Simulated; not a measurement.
# N on a two-dimensional sheet of GaP of the honeycomb type: an adsorbate moved over the surface

Method: DFT PBE+D3(BJ), scalar-relativistic, plane waves, PAW.

## 1. The system as given

Symmetry: P3m1, No. 156, trigonal system. Conventional cell: a = 3.881 Å, b = 3.881 Å, c = 28.000 Å, α = 90.00°, β = 90.00°, γ = 120.00°. Around Ga (site symmetry 3m) lie 3 P at 2.28 Å. P (site symmetry 3m) is surrounded by 3 Ga at 2.28 Å.

Coordinates:

```
CELL_PARAMETERS angstrom
3.88110 0.00000 0.00000
-1.94055 3.36113 0.00000
0.00000 0.00000 28.00000
ATOMIC_POSITIONS crystal
Ga 0.33333 0.66667 0.50706
P 0.66667 0.33333 0.49294
```

This sheet was relaxed beforehand with the same method; its gap on the mesh is 1.76 eV.

## 3. Setting up the map

Atoms count from 1 in the order of the input.

N is moved over the surface cell; relaxed at each place: the height of the adsorbate's atoms; substrate rigid; the origin of the map has the adsorbate above Ga1.

The axes are (1) position of N3 along the first surface vector, from above Ga1: 6 values from 0.000 to 0.833, periodic; (2) position of N3 along the second surface vector, from above Ga1: 6 values from 0.000 to 0.833, periodic.

Relaxed at each point: the height of the adsorbate's atoms; substrate rigid. Points are written as (first, second).

The two vectors of the plane (Å): (3.881, 0.000, 0.000); (-1.940, 3.361, 0.000).

(The set-up runs are not shown.)

## 4. The run at (0/6, 0/6) of the map's two axes

input.yaml reads:

```yaml
crystal:
  lattice:
    - [3.8810979809, 0.0, 0.0]
    - [-1.9405489905, 3.3611294461, 0.0]
    - [0.0, 0.0, 15.8954042106]
  atoms:
    - { symbol: Ga, position: [0.3333333333, 0.6666666667, 0.2765204428] }
    - { symbol: P, position: [0.6666666667, 0.3333333333, 0.2516450634] }
    - { symbol: "N", position: [0.3333333333, 0.6666666667, 0.3985682985], spin: 3.0 }
basis:
  ecutwfc: 420
kpoints:
  mp_grid: { grid: [9, 9, 1] }
hamiltonian:
  xc: pbe
  dispersion: d3bj
scf:
  occupations: { method: gaussian, width: 0.05 }
output:
  forces: true
  eigenvalues: true
  populations: true
magnetization:
  spin_polarized: true
relax:
  adjacent_minimum: "off"
  f_tol: 0.025
  max_steps: 16
  constraints: [{ sites: [0, 1] }, { sites: [2], fix: xy }]
efield:
  axis: 3
  dipole_correction: true
  ramp_width: 0.04
```

The run is started by

```bash
> dft run input.yaml --threads 1 --pin off --max-ram 3072MiB --backend cpu --events-out ev --progress --plain --runs-dir out
```

Q: Estimate wall time and peak memory on 1 thread of Arm Neoverse V1, shared host.

About 34 s, with a peak of 0.43 GiB.
